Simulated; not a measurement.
# C5H4O3 (2-furoic acid) at B3LYP/6-31G(d) (Cartesian functions)

Aim: the vertical ionisation energy of C5H4O3 (2-furoic acid) at B3LYP/6-31G* (Cartesian functions), from 2 runs. 

Program for the calculation: unnamed code.

25 further runs of the same task are left out: 25 set aside as unsound or not needed. Runs told in other sessions of the task aren't counted.

### Step 1. The molecule

C5H4O3: 12 atoms, total charge 0, spin state singlet. SMILES: `O=C(O)c1ccco1`. The shape is that of a PBE0-D4/def2-TZVP optimisation. This is one conformer, not always the lowest.

Bond lengths: O1–C2 1.205 Å, C2–O3 1.341 Å, C2–C4 1.456 Å, C4–C5 1.361 Å, C5–C6 1.416 Å, C6–C7 1.359 Å, C4–O8 1.355 Å, C7–O8 1.341 Å, O3–H9 0.967 Å, C5–H10 1.078 Å, C6–H11 1.078 Å, C7–H12 1.078 Å. Some angles: O1–C2–O3 123.5°, O1–C2–C4 123.4°, O3–C2–C4 113.1°, C2–C4–C5 129.7°, C2–C4–O8 120.0°, C5–C4–O8 110.2°, C4–C5–C6 106.1°, C5–C6–C7 105.8°, C6–C7–O8 111.0°, C4–O8–C7 106.8°.

### Step 2. The energy at B3LYP/6-31G(d) (Cartesian functions)

in.yaml

```yaml
crystal:
  periodic: [false, false, false]
  atoms:
    - {symbol: O, position_ang: [2.388710, -0.383730, 1.040620]}
    - {symbol: C, position_ang: [1.202260, -0.316420, 1.237990]}
    - {symbol: O, position_ang: [0.642570, -0.477190, 2.446120]}
    - {symbol: C, position_ang: [0.228270, -0.051910, 0.187900]}
    - {symbol: C, position_ang: [0.419480, 0.161520, -1.142830]}
    - {symbol: C, position_ang: [-0.867580, 0.367140, -1.697230]}
    - {symbol: C, position_ang: [-1.738800, 0.262320, -0.659280]}
    - {symbol: O, position_ang: [-1.092070, 0.009070, 0.487720]}
    - {symbol: H, position_ang: [1.372380, -0.645200, 3.058000]}
    - {symbol: H, position_ang: [1.374260, 0.166320, -1.642840]}
    - {symbol: H, position_ang: [-1.118000, 0.566230, -2.726560]}
    - {symbol: H, position_ang: [-2.811480, 0.341870, -0.589600]}
basis:
  gaussian:
    orbitals: "6-31G*"
hamiltonian:
  xc: {name: B3LYP}
accuracy: high
output: {orbitals: {seedname: orbitals}}
```

Launch:

```sh
dft run in.yaml --threads 1 --pin off --max-ram 3480MiB --events-out events.jsonl --progress --plain --runs-dir runs
```

The program printed:

```text
Warning: RAYON_NUM_THREADS=1 ignored (pool sized by the plan → 1); use --threads N
Functional definition: B3LYP
  name "B3LYP"
  parameter a0 = 0.2
  parameter ax = 0.72
  parameter ac = 0.81
  exchange = (1 - a0 - ax)*slater_x + ax*b88_x + a0*exact_x
  correlation = (1 - ac)*vwn_rpa_c + ac*lyp_c
2946 factors; integrals over basis functions are off by at most 5.9e-9 eV
mean field evaluation 1: about -11382.1833 eV, gradient 6.6e1 eV
mean field evaluation 2: about -11373.6717 eV, gradient 9.6e1 eV
mean field evaluation 4: about -11390.2639 eV, gradient 6.2e0 eV
mean field evaluation 8: about -11390.4979 eV, gradient 7.9e-1 eV
mean field evaluation 16: about -11390.4995 eV, gradient 1.9e-4 eV
mean field -11390.49945289 eV, -418.5931341360 hartree, gradient 2.8e-8 eV, S^2 0.000000; 0 other end points of the search recorded, 0 dependent functions left out
reference -11390.49948945 eV, -418.5931354793 hartree; 29, 29 occupied and 99, 99 virtual orbitals, 2946 factors
Total energy: -11390.49948945 eV, -418.5931354793 hartree
```

Wall time 18 s (1 thread of Arm Neoverse V2, shared host); peak memory 0.56 GiB.

### Step 3. The doublet cation

Changes to in.yaml since step 2:

```diff
@@ -18,2 +18,6 @@
     orbitals: "6-31G*"
+total_charge: 1
+magnetization:
+  spin_polarized: true
+  initial_magnetization: 1
 hamiltonian:
```

Launch:

```sh
dft run in.yaml --threads 1 --pin off --max-ram 3480MiB --events-out events.jsonl --progress --plain --runs-dir runs
```

The program printed:

```text
Warning: RAYON_NUM_THREADS=1 ignored (pool sized by the plan → 1); use --threads N
Functional definition: B3LYP
  name "B3LYP"
  parameter a0 = 0.2
  parameter ax = 0.72
  parameter ac = 0.81
  exchange = (1 - a0 - ax)*slater_x + ax*b88_x + a0*exact_x
  correlation = (1 - ac)*vwn_rpa_c + ac*lyp_c
2946 factors; integrals over basis functions are off by at most 5.9e-9 eV
mean field evaluation 1: about -11369.9581 eV, gradient 5.6e1 eV
mean field evaluation 2: about -11345.8805 eV, gradient 9.2e1 eV
mean field evaluation 4: about -11380.9919 eV, gradient 8.5e0 eV
mean field evaluation 8: about -11381.5042 eV, gradient 9.3e-1 eV
mean field evaluation 16: about -11381.5117 eV, gradient 7.9e-3 eV
mean field evaluation 32: about -11381.5117 eV, gradient 1.1e-6 eV
mean field -11381.51173466 eV, -418.2628415830 hartree, gradient 9.7e-8 eV, S^2 0.763680; 3 other end points of the search recorded, 0 dependent functions left out
reference -11381.51177073 eV, -418.2628429086 hartree; 29, 28 occupied and 99, 100 virtual orbitals, 2946 factors
Total energy: -11381.51177073 eV, -418.2628429086 hartree
```

Wall time 44 s (1 thread of Arm Neoverse V2, shared host); peak memory 0.76 GiB.

### Step 4. What came out

Level: B3LYP/6-31G* (Cartesian functions).

| quantity | value |
| --- | --- |
| singlet C5H4O3: total energy | -418.59314 Eh |
| singlet C5H4O3: HOMO energy | -6.66 eV |
| singlet C5H4O3: LUMO energy | -1.10 eV |
| singlet C5H4O3: HOMO–LUMO gap | 5.57 eV |
| doublet cation: total energy | -418.26284 Eh |
| doublet cation: HOMO energy (highest over α and β) | -13.12 eV |
| doublet cation: LUMO energy (lowest over α and β) | -11.30 eV |
| doublet cation: ⟨S²⟩ | 0.764 |
| vertical ionisation energy (to the doublet cation) | 8.988 eV |

In words: The vertical ionisation energy comes to 8.99 eV (207 kcal/mol). The negative HOMO energy of the first species, 6.66 eV, lies 2.32 eV below that difference.
